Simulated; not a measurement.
# A Zn vacancy in chalcopyrite ZnSiAs2, 63 atoms, charge −2

Wanted: path and barrier of the jump (PBEsol and HSE06).

All numbers are computed with an electronic-structure code (PAW, plane waves).

## Step 1: The starting cell

63 atoms (15 Zn, 16 Si, 32 As); a = 11.171 Å, b = 11.171 Å, c = 10.916 Å, α = 90.00°, β = 90.00°, γ = 90.01°. All atoms were shaken off their sites by about 0.02 Å along each axis; atoms next to an added one may be pushed further to make room. Defect site 1: (0.500, 0.250, 0.250).

The runs, in order: (2) PBEsol relaxation at the single k point (¼, ¼, ¼), on 1 × NVIDIA GB200 with 8 threads of Arm Neoverse-V2; (3) HSE06 single point at the single k point (¼, ¼, ¼), on 1 × NVIDIA GB200 with 8 threads of Arm Neoverse-V2; (4) PBEsol band at the single k point (¼, ¼, ¼), on 1 × NVIDIA GB200 with 8 threads of Arm Neoverse-V2; (5) HSE06 single point at the single k point (¼, ¼, ¼), on 1 × NVIDIA GB200 with 8 threads of Arm Neoverse-V2.

## Step 2: PBEsol relaxation in the fixed cell

Input file in.yaml:

```yaml
crystal:
  lattice:
    - [11.171326, -0.000742, -0.000198]
    - [-0.000742, 11.171326, -0.000198]
    - [-0.000193, -0.000193, 10.915712]
  atoms:
    - { symbol: Zn, position: [0.000123, 0.999678, 0.003589] }
    - { symbol: Zn, position: [0.000631, 0.498182, 0.998162] }
    - { symbol: Zn, position: [0.499901, 0.998518, 0.999014] }
    - { symbol: Zn, position: [0.501780, 0.497416, 0.999958] }
    - { symbol: Zn, position: [0.998296, 0.249378, 0.251771] }
    - { symbol: Zn, position: [0.001633, 0.748217, 0.248282] }
    - { symbol: Zn, position: [0.502527, 0.751166, 0.244906] }
    - { symbol: Zn, position: [0.252474, 0.000716, 0.750354] }
    - { symbol: Zn, position: [0.249226, 0.499514, 0.750540] }
    - { symbol: Zn, position: [0.749662, 0.998809, 0.750328] }
    - { symbol: Zn, position: [0.750090, 0.498696, 0.748066] }
    - { symbol: Zn, position: [0.250763, 0.247216, 0.498625] }
    - { symbol: Zn, position: [0.248100, 0.750794, 0.499628] }
    - { symbol: Zn, position: [0.751459, 0.251707, 0.501743] }
    - { symbol: Zn, position: [0.751785, 0.750705, 0.497955] }
    - { symbol: Si, position: [0.998493, 0.995852, 0.499392] }
    - { symbol: Si, position: [0.001029, 0.504340, 0.501214] }
    - { symbol: Si, position: [0.500058, 0.001524, 0.499640] }
    - { symbol: Si, position: [0.499946, 0.497375, 0.501502] }
    - { symbol: Si, position: [0.251196, 0.003005, 0.250166] }
    - { symbol: Si, position: [0.251495, 0.503245, 0.249465] }
    - { symbol: Si, position: [0.749519, 0.998731, 0.249526] }
    - { symbol: Si, position: [0.752827, 0.501712, 0.249743] }
    - { symbol: Si, position: [0.247945, 0.249767, 0.000218] }
    - { symbol: Si, position: [0.251880, 0.750832, 0.999831] }
    - { symbol: Si, position: [0.748516, 0.248356, 0.998989] }
    - { symbol: Si, position: [0.748875, 0.750068, 0.001589] }
    - { symbol: Si, position: [0.998202, 0.250507, 0.749507] }
    - { symbol: Si, position: [0.001777, 0.745428, 0.749625] }
    - { symbol: Si, position: [0.502401, 0.249338, 0.749302] }
    - { symbol: Si, position: [0.497466, 0.750179, 0.749505] }
    - { symbol: As, position: [0.128356, 0.127890, 0.126378] }
    - { symbol: As, position: [0.131426, 0.622654, 0.122478] }
    - { symbol: As, position: [0.632612, 0.125057, 0.123995] }
    - { symbol: As, position: [0.630112, 0.623667, 0.125913] }
    - { symbol: As, position: [0.121201, 0.123241, 0.624291] }
    - { symbol: As, position: [0.118438, 0.625477, 0.628150] }
    - { symbol: As, position: [0.618763, 0.125334, 0.624502] }
    - { symbol: As, position: [0.620513, 0.626281, 0.625203] }
    - { symbol: As, position: [0.368343, 0.375479, 0.125818] }
    - { symbol: As, position: [0.369102, 0.876376, 0.123724] }
    - { symbol: As, position: [0.869322, 0.371975, 0.121395] }
    - { symbol: As, position: [0.867811, 0.873597, 0.126118] }
    - { symbol: As, position: [0.375284, 0.118440, 0.375087] }
    - { symbol: As, position: [0.376380, 0.616688, 0.375919] }
    - { symbol: As, position: [0.876996, 0.123346, 0.374824] }
    - { symbol: As, position: [0.873233, 0.623076, 0.377062] }
    - { symbol: As, position: [0.121121, 0.376849, 0.374268] }
    - { symbol: As, position: [0.127078, 0.882747, 0.375848] }
    - { symbol: As, position: [0.625739, 0.378894, 0.377629] }
    - { symbol: As, position: [0.624657, 0.881800, 0.378119] }
    - { symbol: As, position: [0.125433, 0.373056, 0.875621] }
    - { symbol: As, position: [0.122517, 0.868741, 0.876973] }
    - { symbol: As, position: [0.625157, 0.368869, 0.873554] }
    - { symbol: As, position: [0.622510, 0.872212, 0.875681] }
    - { symbol: As, position: [0.379119, 0.375282, 0.625653] }
    - { symbol: As, position: [0.380657, 0.871910, 0.622740] }
    - { symbol: As, position: [0.879251, 0.373934, 0.624449] }
    - { symbol: As, position: [0.880765, 0.874430, 0.624689] }
    - { symbol: As, position: [0.372888, 0.134022, 0.872183] }
    - { symbol: As, position: [0.374927, 0.628969, 0.877144] }
    - { symbol: As, position: [0.874941, 0.127554, 0.872464] }
    - { symbol: As, position: [0.872081, 0.630329, 0.876198] }
  symmetry: { detect: false }
kpoints:
  mp_grid: { grid: [1, 1, 1], shift: [0.25, 0.25, 0.25] }
hamiltonian:
  xc: pbesol
total_charge: -2
scf:
  occupations: { method: fermi_dirac, width: 0.01 }
relax:
  f_tol: 0.03
  max_steps: 80
  escape_saddle: false
  adjacent_minimum: "off"
output:
  forces: true
  eigenvalues: true
  populations: true
  charged_corrections: { epsilon: 12 }
```

The run is started by

```
$ dft run in.yaml --threads 8 --pin off --max-ram 118750MiB --runs-dir r --events-out ev --progress --plain --backend cuda --devices 0, --max-vram 170GiB
```

Only the run's report was kept, not its log:

```tsv
item	value
plane waves	26601
k points	1
bands	436
electrons	726
SCF iterations of the last step	7
free energy (eV)	-213167.7687
E at zero smearing (eV)	-213167.7687
Fermi energy (eV)	8.400
largest force (eV/Å)	0.012 on atom 24
monopole term (eV)	0.614
```

Run time: 4.4 s. Hardware: 1 × NVIDIA GB200 with 8 threads of Arm Neoverse-V2, shared host; peak host memory 2 GiB.

The walk:

```tsv
accepted step	energy change (eV)	largest force component (eV/Å)	SCF cycles
1	0.000	0.952	9
2	-0.998	0.364	7
3	-1.141	0.101	7
4	-1.154	0.036	7
5	-1.157	0.010	7
```

Largest shifts, less the median shift:

```tsv
atom	shift (Å)	dx	dy	dz
As50	0.369	-0.223	-0.134	-0.263
As34	0.282	-0.079	0.194	0.189
As40	0.265	0.106	-0.154	0.187
As44	0.250	0.169	0.108	-0.150
Zn3	0.193	0.062	0.128	0.130
Zn14	0.189	-0.139	0.035	-0.123
Zn4	0.143	-0.083	-0.064	0.097
Si23	0.123	-0.088	-0.083	0.027
```

The shell about the vacant site (Å):

```tsv
atom	before (Å)	after (Å)	own shift (Å)
As50	2.447	2.094	0.368
As40	2.443	2.185	0.266
As44	2.442	2.197	0.252
As34	2.457	2.198	0.280
Zn3	3.924	3.744	0.192
Zn14	3.930	3.747	0.186
Zn4	3.885	3.771	0.141
Zn12	3.888	3.788	0.105
```

Top filled level 7.673 eV, lowest empty level 9.127 eV: 1.45 eV apart at the single k point (¼, ¼, ¼). This point lies off Γ, so the spacing can exceed the gap by much.

## Step 3: Single point with HSE06

Input file in.yaml:

```yaml
crystal:
  lattice:
    - [11.171326, -0.000742, -0.000198]
    - [-0.000742, 11.171326, -0.000198]
    - [-0.000193, -0.000193, 10.915712]
  atoms:
    - { symbol: Zn, position: [0.000512, 0.001160, 0.001491] }
    - { symbol: Zn, position: [0.999549, 0.500011, 0.000256] }
    - { symbol: Zn, position: [0.505744, 0.009843, 0.010880] }
    - { symbol: Zn, position: [0.494661, 0.491563, 0.008822] }
    - { symbol: Zn, position: [0.999802, 0.248934, 0.250894] }
    - { symbol: Zn, position: [0.999394, 0.748922, 0.250943] }
    - { symbol: Zn, position: [0.499685, 0.748650, 0.250736] }
    - { symbol: Zn, position: [0.251595, 0.001785, 0.752108] }
    - { symbol: Zn, position: [0.251407, 0.499041, 0.750263] }
    - { symbol: Zn, position: [0.748379, 0.000106, 0.750331] }
    - { symbol: Zn, position: [0.748933, 0.497821, 0.749826] }
    - { symbol: Zn, position: [0.257235, 0.244629, 0.492229] }
    - { symbol: Zn, position: [0.249435, 0.750067, 0.501184] }
    - { symbol: Zn, position: [0.739297, 0.254706, 0.490478] }
    - { symbol: Zn, position: [0.748641, 0.748720, 0.500106] }
    - { symbol: Si, position: [0.000291, 0.000774, 0.499355] }
    - { symbol: Si, position: [0.999743, 0.498954, 0.498270] }
    - { symbol: Si, position: [0.496245, 0.001422, 0.496301] }
    - { symbol: Si, position: [0.504204, 0.495556, 0.493388] }
    - { symbol: Si, position: [0.254263, 0.005136, 0.255181] }
    - { symbol: Si, position: [0.253181, 0.498231, 0.245982] }
    - { symbol: Si, position: [0.747206, 0.003238, 0.246028] }
    - { symbol: Si, position: [0.745270, 0.494181, 0.252139] }
    - { symbol: Si, position: [0.253736, 0.256502, 0.004708] }
    - { symbol: Si, position: [0.252245, 0.751286, 0.000966] }
    - { symbol: Si, position: [0.749932, 0.246154, 0.002067] }
    - { symbol: Si, position: [0.749754, 0.750151, 0.000241] }
    - { symbol: Si, position: [0.000461, 0.250914, 0.746453] }
    - { symbol: Si, position: [0.000269, 0.750751, 0.749733] }
    - { symbol: Si, position: [0.500242, 0.250439, 0.749385] }
    - { symbol: Si, position: [0.500644, 0.749817, 0.751925] }
    - { symbol: As, position: [0.132490, 0.125691, 0.125273] }
    - { symbol: As, position: [0.130778, 0.625636, 0.124333] }
    - { symbol: As, position: [0.625848, 0.142331, 0.141282] }
    - { symbol: As, position: [0.630391, 0.622992, 0.124490] }
    - { symbol: As, position: [0.122110, 0.125350, 0.622351] }
    - { symbol: As, position: [0.118576, 0.623483, 0.624990] }
    - { symbol: As, position: [0.618404, 0.124144, 0.623059] }
    - { symbol: As, position: [0.617924, 0.622772, 0.624216] }
    - { symbol: As, position: [0.378121, 0.361595, 0.142945] }
    - { symbol: As, position: [0.370175, 0.877339, 0.126606] }
    - { symbol: As, position: [0.869624, 0.374498, 0.124540] }
    - { symbol: As, position: [0.869251, 0.874708, 0.125327] }
    - { symbol: As, position: [0.390662, 0.127936, 0.361329] }
    - { symbol: As, position: [0.373650, 0.618750, 0.376011] }
    - { symbol: As, position: [0.872403, 0.119024, 0.375326] }
    - { symbol: As, position: [0.872497, 0.616912, 0.373505] }
    - { symbol: As, position: [0.126917, 0.380333, 0.374074] }
    - { symbol: As, position: [0.125263, 0.881130, 0.374391] }
    - { symbol: As, position: [0.606070, 0.366796, 0.353541] }
    - { symbol: As, position: [0.625214, 0.880590, 0.374520] }
    - { symbol: As, position: [0.124528, 0.369217, 0.874378] }
    - { symbol: As, position: [0.125311, 0.869715, 0.875360] }
    - { symbol: As, position: [0.624726, 0.368316, 0.876929] }
    - { symbol: As, position: [0.622780, 0.872079, 0.878760] }
    - { symbol: As, position: [0.380930, 0.374907, 0.622507] }
    - { symbol: As, position: [0.380508, 0.874734, 0.626362] }
    - { symbol: As, position: [0.876917, 0.372707, 0.620037] }
    - { symbol: As, position: [0.879884, 0.875002, 0.624423] }
    - { symbol: As, position: [0.375900, 0.132379, 0.878097] }
    - { symbol: As, position: [0.376528, 0.628030, 0.877792] }
    - { symbol: As, position: [0.876284, 0.130214, 0.872916] }
    - { symbol: As, position: [0.874187, 0.630371, 0.873865] }
  symmetry: { detect: false }
kpoints:
  mp_grid: { grid: [1, 1, 1], shift: [0.25, 0.25, 0.25] }
hamiltonian:
  xc: hse06
total_charge: -2
scf:
  occupations: { method: fermi_dirac, width: 0.01 }
output:
  forces: true
  eigenvalues: true
  populations: true
  charged_corrections: { epsilon: 12 }
  eigenstates: { kpoints: [[0.25, 0.25, 0.25]], e_range: [-6.0, 6.0], localisation: true }
```

The run is started by

```
$ dft run in.yaml --threads 8 --pin off --max-ram 118750MiB --runs-dir r --events-out ev --progress --plain --backend cuda --devices 0, --max-vram 170GiB
```

The log of this run was not kept. Its report gave:

```tsv
item	value
plane waves	26601
k points	1
bands	436
electrons	726
SCF iterations	28
outer exchange loops	3
free energy (eV)	-215396.3372
E at zero smearing (eV)	-215396.3372
Fermi energy (eV)	8.493
largest force (eV/Å)	0.313 on atom 50
monopole term (eV)	0.614
```

Run time: 31 s. Hardware: 1 × NVIDIA GB200 with 8 threads of Arm Neoverse-V2, shared host; peak host memory 4.7 GiB.

Spacing of the frontier levels at the single k point (¼, ¼, ¼): 2.24 eV (7.373 to 9.613 eV). This point lies off Γ, so the spacing can exceed the gap by much.

Frontier states and how far they spread:

```tsv
level (eV)	spin	filling	atoms sharing it	main element	its share	largest atom
-0.29	both	2.00	42.7	As	0.70	–
-0.13	both	2.00	33.2	As	0.70	–
0.00	both	2.00	21.9	As	0.72	As44 (0.15)
2.24	both	0.00	57.0	As	0.45	–
2.26	both	0.00	57.3	As	0.44	–
2.29	both	0.00	48.9	As	0.44	–
2.34	both	0.00	45.4	As	0.47	–
2.61	both	0.00	54.5	As	0.47	–
```

On these atoms HSE06 leaves forces up to 0.31 eV/Å (on As50), as they were relaxed at another level of theory (and may have been on other k points).

[end of part 1 of 2]
